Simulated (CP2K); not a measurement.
# C4H9In (InMe2(vinyl)), step by step

Aim: a structure relaxation (singlet C4H9In, PM6), then energy and gradient (doublet C4H9In−, PM6), then a structure relaxation (doublet C4H9In−, PM6), then energy and gradient (singlet C4H9In, PM6) of C4H9In. 

The calculation is run with CP2K 2026.2.

3 further runs of the same task are left out: 3 set aside as unsound or not needed.

## Step 1: Starting point

C4H9In has 14 atoms, charge 0, and is taken as a singlet. As SMILES, `C=[CH][In]([CH3])[CH3]`. The shape comes from GFN2-xTB, which is rough for such elements, and wasn't checked as a minimum. The run starts from this shape.

Bond lengths: In1–C2 2.245 Å, In1–C6 2.247 Å, In1–C10 2.239 Å, C10–C11 1.324 Å, C2–H3 1.089 Å, C2–H4 1.089 Å, C2–H5 1.089 Å, C6–H7 1.090 Å, C6–H8 1.089 Å, C6–H9 1.089 Å, C10–H12 1.089 Å, C11–H13 1.083 Å, C11–H14 1.086 Å. Some angles: C2–In1–C6 119.8°, C2–In1–C10 119.9°, C6–In1–C10 120.3°, In1–C10–C11 122.9°, In1–C2–H3 109.4°, In1–C2–H4 110.7°, In1–C2–H5 109.5°, In1–C6–H7 109.2°, In1–C6–H8 109.6°, In1–C6–H9 111.0°.

## Step 2: A geometry optimisation at PM6 (run 1)

molecule.xyz

```xyz
14

In     0.147490     0.276170     0.237230
C      2.392890     0.268610     0.219620
H      2.747450     0.611770    -0.751550
H      2.776430    -0.733270     0.404850
H      2.765630     0.947130     0.985970
C     -0.963890     2.228740     0.230500
H     -0.754690     2.755980    -0.699720
H     -0.624510     2.844560     1.062560
H     -2.037710     2.067580     0.315420
C     -0.974490    -1.661150     0.262630
C     -1.308570    -2.313620    -0.839470
H     -1.259220    -2.092600     1.221010
H     -1.058120    -1.944810    -1.826290
H     -1.848690    -3.255100    -0.822760
```

job.inp

```
&GLOBAL
    PROJECT_NAME job
    RUN_TYPE GEO_OPT
    PRINT_LEVEL LOW
&END

&FORCE_EVAL
    METHOD Quickstep
    &DFT
        CHARGE 0
        MULTIPLICITY 1
        &QS
            METHOD PM6
            EPS_DEFAULT 1.0E-10
            &SE
                &COULOMB
                    CUTOFF [angstrom] 50
                    RC_RANGE [angstrom] 0
                &END
                &EXCHANGE
                    CUTOFF [angstrom] 50
                    RC_RANGE [angstrom] 0
                &END
            &END
        &END
        &POISSON
            PERIODIC NONE
            POISSON_SOLVER ANALYTIC
        &END
        &SCF
            SCF_GUESS ATOMIC
            EPS_SCF 1.0E-07
            MAX_SCF 100
            ADDED_MOS 2
            &DIAGONALIZATION
                ALGORITHM STANDARD
            &END
            &MIXING
                METHOD DIRECT_P_MIXING
                ALPHA 0.4
            &END
        &END
        &PRINT
            &MOMENTS
                PERIODIC F
                REFERENCE COM
                MAX_MOMENT 1
            &END
            &MULLIKEN OFF
            &END
            &HIRSHFELD OFF
            &END
        &END
    &END
    &SUBSYS
        ! vacuum box
        &CELL
            ABC [angstrom] 16.8 18.1 15
            PERIODIC NONE
        &END
        &TOPOLOGY
            COORD_FILE_NAME molecule.xyz
            COORD_FILE_FORMAT XYZ
            &CENTER_COORDINATES
            &END
        &END
    &END
&END

&MOTION
    &GEO_OPT
        OPTIMIZER LBFGS
        MAX_ITER 100
        MAX_FORCE 4.5E-04
        RMS_FORCE 3.0E-04
    &END
    &PRINT
        &TRAJECTORY
            &EACH
                GEO_OPT 1
            &END
        &END
        &FORCES ON
            &EACH
                GEO_OPT 1
            &END
        &END
        &RESTART OFF
        &END
        &RESTART_HISTORY OFF
        &END
    &END
&END
```

On the command line:

```bash
$ OMP_NUM_THREADS=1 cp2k.psmp -i job.inp -o job.out
```

Standard output:

```text
CP2K| version string:                                       CP2K version 2026.2
[...]
 GLOBAL| Method name                                                        CP2K
[...]
 GLOBAL| Run type                                                        GEO_OPT
[...]
                             - Atoms:                                         14
[...]
                             - Spherical basis functions:                     29
[...]
 Number of electrons:                                                         28
[...]
     1 P_Mix/Diag. 0.40E+00    0.0     0.82805058       -16.2752300084 -1.63E+01
[...]
  *** SCF run converged in    19 steps ***
[...]
 ENERGY| Total FORCE_EVAL ( QS ) energy [hartree]            -24.421151337678040
[...]
 OPT| Step number                                                              1
[...]
 OPT| Total energy [hartree]                                      -24.4270171026
[...]
 OPT| Step number                                                             18
[...]
 OPT| Total energy [hartree]                                      -24.4360812462
[...]
 OPT| Step number                                                             19
[...]
 OPT| Total energy [hartree]                                      -24.4360830272
[...]
 ***                    GEOMETRY OPTIMIZATION COMPLETED                      ***
[...]
    10 DIIS/Diag.  0.60E-07    0.0     0.00000007       -24.4360830272 -9.24E-14
  *** SCF run converged in    10 steps ***
  Core-core repulsion energy [eV]:                           1728.57234569950492
  Core Hamiltonian energy [eV]:                             -1058.57499936379031
  Two-electron integral energy [eV]:                        -2669.87396308059215
  Electronic energy [eV]:                                   -2393.51198090408661
  Total energy [eV]:                                         -664.93963520458158
  Atomic reference energy [eV]:                               667.12668701261771
  Heat of formation [kcal/mol]:                                50.43461682598414
[...]
 SE_DIPOLE| Moment [Debye]         -0.05966077      -0.11722452      -0.04133137
 SE_DIPOLE| Derivative [a.u.]       0.00000000       0.00000000       0.00000000
 ENERGY| Total FORCE_EVAL ( QS ) energy [hartree]            -24.436083027228008
[...]
```

Wall time 1.4 s (1 thread of Intel Xeon 6975P-C (Granite Rapids), shared host); peak memory 0.19 GiB.

Steps, from the record of the run:

```csv
step,energy from the first frame kept (eV),largest force (eV/Å)
1,0.0000,1.7333
2,-0.0294,3.2539
3,-0.1012,0.5761
4,-0.1284,0.4638
5,-0.1789,0.8453
6,-0.2228,0.8556
7,-0.2350,0.7195
8,-0.2443,0.1370
9,-0.2450,0.0835
10,-0.2453,0.0651
11,-0.2456,0.1892
12,-0.2459,0.0404
13,-0.2460,0.0300
14,-0.2461,0.0535
15,-0.2462,0.0704
16,-0.2464,0.1057
17,-0.2465,0.0677
18,-0.2466,0.0209
19,-0.2467,0.0137
20,-0.2467,0.0137
```

After the run. Bond lengths: In1–C2 2.134 Å, In1–C6 2.134 Å, In1–C10 2.129 Å, C10–C11 1.322 Å, C2–H3 1.082 Å, C2–H4 1.082 Å, C2–H5 1.082 Å, C6–H7 1.082 Å, C6–H8 1.082 Å, C6–H9 1.082 Å, C10–H12 1.078 Å, C11–H13 1.080 Å, C11–H14 1.083 Å. Some angles: C2–In1–C6 119.5°, C2–In1–C10 120.1°, C6–In1–C10 120.4°, In1–C10–C11 123.8°, In1–C2–H3 108.6°, In1–C2–H4 109.5°, In1–C2–H5 109.1°, In1–C6–H7 108.7°, In1–C6–H8 109.0°, In1–C6–H9 109.6°.

## Step 3: The doublet anion: energy and gradient at PM6 (run 2)

molecule.xyz

```xyz
14

In     8.175311     9.525595     8.015601
C     10.309399     9.524641     8.021473
H     10.657895     9.864410     7.054894
H     10.670383     8.522945     8.212030
H     10.661989    10.197259     8.791979
C      7.124067    11.382945     8.030684
H      7.330704    11.905781     7.105927
H      7.468812    11.975916     8.867474
H      6.062118    11.198858     8.121637
C      7.108084     7.683909     8.049035
C      6.763546     7.013603     6.963404
H      6.886957     7.367656     9.055839
H      6.987778     7.334370     5.956435
H      6.221916     6.075880     6.990547
```

run.inp

```
&GLOBAL
  PROJECT_NAME run
  RUN_TYPE ENERGY_FORCE
  PRINT_LEVEL MEDIUM
&END GLOBAL

&FORCE_EVAL
  METHOD QS
  &DFT
    CHARGE -1
    MULTIPLICITY 2
    UNRESTRICTED_KOHN_SHAM T
    &QS
      METHOD PM6
      EPS_DEFAULT 1.0E-10
      &SE
        &COULOMB
          CUTOFF [angstrom] 50
          RC_RANGE [angstrom] 0
        &END COULOMB
        &EXCHANGE
          CUTOFF [angstrom] 50
          RC_RANGE [angstrom] 0
        &END EXCHANGE
      &END SE
    &END QS
    &POISSON
      PERIODIC NONE
      POISSON_SOLVER ANALYTIC
    &END POISSON
    &SCF
      SCF_GUESS ATOMIC
      EPS_SCF 1.0E-07
      MAX_SCF 50
      &OT
        MINIMIZER DIIS
        PRECONDITIONER FULL_SINGLE_INVERSE
      &END OT
      &OUTER_SCF
        EPS_SCF 1.0E-07
        MAX_SCF 10
      &END OUTER_SCF
    &END SCF
    &PRINT
      &MOMENTS
        PERIODIC F
        REFERENCE COM
        MAX_MOMENT 1
      &END MOMENTS
      &MO_CUBES
        NLUMO 5
        NHOMO -1
        WRITE_CUBE F
      &END MO_CUBES
      &HIRSHFELD OFF
      &END HIRSHFELD
    &END PRINT
  &END DFT
  &SUBSYS
    &CELL
      ABC 16.6 17.9 15.1
      PERIODIC NONE
    &END CELL
    &TOPOLOGY
      COORD_FILE_NAME molecule.xyz
      COORD_FILE_FORMAT XYZ
      &CENTER_COORDINATES
      &END CENTER_COORDINATES
    &END TOPOLOGY
  &END SUBSYS
  &PRINT
    &FORCES ON
    &END FORCES
  &END PRINT
&END FORCE_EVAL
```

On the command line:

```bash
$ OMP_NUM_THREADS=1 cp2k.psmp run.inp > run.out
```

Standard output:

```text
CP2K| version string:                                       CP2K version 2026.2
[...]
 GLOBAL| Method name                                                        CP2K
[...]
 GLOBAL| Run type                                                   ENERGY_FORCE
[...]
                             - Atoms:                                         14
[...]
                             - Spherical basis functions:                     29
[...]
 Number of electrons:                                                         15
[...]
     1 OT DIIS     0.80E-01    0.0     0.13710094       -17.7141784431 -1.77E+01
[...]
    16 OT DIIS     0.80E-01    0.0     0.00000009       -24.4118769077 -1.35E-11
  *** SCF run converged in    16 steps ***
  Core-core repulsion energy [eV]:                           1728.57232376401203
  Core Hamiltonian energy [eV]:                             -1081.40546425043476
  Two-electron integral energy [eV]:                        -2622.89562541869282
  Electronic energy [eV]:                                   -2392.85327695978140
  Total energy [eV]:                                         -664.28095319576903
  Atomic reference energy [eV]:                               667.12668701261771
  Heat of formation [kcal/mol]:                                65.62418599968349
[...]
 ENERGY| Total FORCE_EVAL ( QS ) energy [hartree]            -24.411876907754021
 FORCES| Atomic forces [hartree/bohr]
 FORCES|   Atom     x               y               z               |f|
 FORCES|      1  1.30256960E-03  2.53517404E-03 -7.11932931E-02   7.12503247E-02
 FORCES|      2  3.53593250E-02  8.31054956E-04  2.55391483E-02   4.36259168E-02
 FORCES|      3 -8.54379985E-03 -1.39303680E-03  2.26568606E-03   8.94820657E-03
 FORCES|      4 -3.45575531E-03  2.57105999E-03 -1.59781947E-03   4.59408547E-03
 FORCES|      5 -1.68659461E-04 -1.43424701E-03 -2.50434851E-03   2.89089466E-03
 FORCES|      6 -1.66180535E-02  3.14307004E-02  2.59353136E-02   4.40078302E-02
 FORCES|      7  2.60364590E-03 -8.22764904E-03  2.06900362E-03   8.87434261E-03
 FORCES|      8 -1.20989130E-03 -4.35698819E-04 -2.59823476E-03   2.89905059E-03
 FORCES|      9  4.34626912E-03 -2.17715245E-03 -1.38988790E-03   5.05587148E-03
 FORCES|     10 -9.89963079E-03 -1.77716780E-02  2.42300272E-02   3.16374690E-02
 FORCES|     11 -2.68709142E-03 -4.81033179E-03 -1.24412896E-03   5.64868206E-03
 FORCES|     12 -2.66285471E-03 -4.34569128E-03 -1.80802205E-03   5.40784353E-03
 FORCES|     13  7.30592591E-04  1.36011644E-03  3.00044185E-03   3.37436417E-03
[...]
```

It took 2.3 s on 1 thread of Intel Xeon 6975P-C (Granite Rapids), shared host; peak memory 0.19 GiB.

(Part 1 of 2 ends here.)
